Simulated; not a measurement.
# La2Fe2Se2O3 (I4/mmm): magnetic orders compared

Method: DFT PBE+U (U_eff = 4 eV on Fe 3d), scalar-relativistic, plane waves, PAW.

## Step 1: The starting structure

The structure is tetragonal, space group I4/mmm (No. 139). Conventional cell: a = 4.119 Å, b = 4.119 Å, c = 19.000 Å, α = 90.00°, β = 90.00°, γ = 90.00°. La (site symmetry 4mm) has 4 O at 2.39 Å as nearest neighbours. Fe (site symmetry mmm) has 2 O at 2.06 Å and 4 Se at 2.77 Å as nearest neighbours. Se (site symmetry 4mm) is surrounded by 4 Fe at 2.77 Å. O (site symmetry 4/mmm) is surrounded by 4 Fe at 2.06 Å. O (site symmetry -4m2) is surrounded by 4 La at 2.39 Å.

Structure file:

```xyz
9
Lattice="-2.0597 2.0597 9.5001 2.0597 -2.0597 9.5001 2.0597 2.0597 -9.5001" Properties=species:S:1:pos:R:3 pbc="T T T"
La    0.0000    0.0000    5.9634
La    0.0000    0.0000   13.0368
Fe    2.0597    0.0000    0.0000
Fe    0.0000    2.0597    0.0000
Se    0.0000    0.0000   17.1478
Se    0.0000    0.0000    1.8524
O     0.0000    0.0000    9.5001
O     2.0597    0.0000    4.7501
O     0.0000    2.0597    4.7500
```

This cell comes from an earlier session at PBE+U (U_eff = 4 eV on Fe 3d): 17.912 Å³/atom at 0.01 GPa, on a 6×6×6 mesh. The large moments point both ways and cancel.

## Step 2: Coarse mesh, to find the state of the open shells

Input file input.yaml:

```yaml
crystal:
  lattice:
    - [-2.0596758683, 2.0596869672, 9.5000985992]
    - [2.0596758683, -2.0596869672, 9.5000985992]
    - [2.0596758683, 2.0596869672, -9.5000985992]
  atoms:
    - { symbol: La, position: [0.313858058, 0.313858058, 0.0] }
    - { symbol: La, position: [0.686141942, 0.686141942, 0.0] }
    - { symbol: Fe, position: [0.0, 0.5, 0.5], spin: 4.0 }
    - { symbol: Fe, position: [0.5, 0.0, 0.5], spin: -4.0 }
    - { symbol: Se, position: [0.9025040149, 0.9025040149, 0.0] }
    - { symbol: Se, position: [0.0974959851, 0.0974959851, 0.0] }
    - { symbol: O, position: [0.5, 0.5, 0.0] }
    - { symbol: O, position: [0.2500004622, 0.7500004622, 0.5] }
    - { symbol: O, position: [0.7499995378, 0.2499995378, 0.5] }
basis:
  ecutwfc: 420
  ecutrho_ratio: 4
kpoints:
  mp_grid: { grid: [5, 5, 5] }
hamiltonian:
  xc: pbe
  hubbard: { sites: [{ species: Fe, l: d, u_eff: 4.0 }] }
scf:
  occupations: { method: gaussian, width: 0.05 }
output:
  forces: true
  stress: true
  eigenvalues: true
  populations: true
  hubbard: { sites: [{ species: La, l: f }, { species: Fe, l: d }] }
magnetization:
  spin_polarized: true
```

Launch:

```sh
$ dft run input.yaml --threads 8 --pin off --max-ram 22528MiB --backend cpu --events-out ev --progress --plain --runs-dir out
```

What time and memory should one allow on 8 threads of Arm Neoverse V1, shared host?

About 53 s, with a peak of 2.8 GiB.
